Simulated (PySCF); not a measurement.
# CH8AlAs: the cost of one run

The runs use PySCF 2.14.0, with density-fitted response routines of our own; the level of theory stands in each step. All values are computed, except where a source is named. Atoms count from 0, in the outputs and in this text.

## Step 1: The molecule as given

11 atoms, charge 0, multiplicity 1; geometry from: GFN2-xTB, normal-mode sample at 300 K. It lies 0.32 eV above the xTB minimum.

Bonds of the start (Å): C0–Al1 2.05, Al1–As2 2.71, C0–H3 1.09, C0–H4 1.14, C0–H5 1.09, Al1–H6 1.55, Al1–H7 1.55, As2–H8 1.59, As2–H9 1.51, As2–H10 1.55.

## Step 2: Chemical shifts: PBE0/pcSseg-1

The job: settings as JSON, then the geometry in Å.

```
{"job": {"kind": "nmr", "xc": "PBE0", "basis": "pcSseg-1"}, "charge": 0, "multiplicity": 1}
C     -1.633310     0.638233    -0.294708
Al    -0.604521    -1.083856     0.107764
As     1.630487     0.446014     0.051806
H     -1.416707     1.480685     0.354464
H     -2.766284     0.590954    -0.413884
H     -1.426698     1.070378    -1.271153
H     -0.388281    -1.452925     1.594724
H     -0.388994    -2.258260    -0.875653
H      2.906429     1.339414     0.355224
H      1.946736    -0.203337     1.375898
H      2.660219    -0.500209    -0.616215
```

Level: GIAO PBE0/pcSseg-1 NMR shielding, non-relativistic, gas phase.

Launch:

```sh
$ OMP_NUM_THREADS=1 python probes_run.py task.json out
```

This one command runs all jobs of the session in turn.

Q: Estimate the wall time and peak memory of this first job on 1 thread of Arm Neoverse V1, shared host.

About 17 s, with a peak of 0.58 GiB.
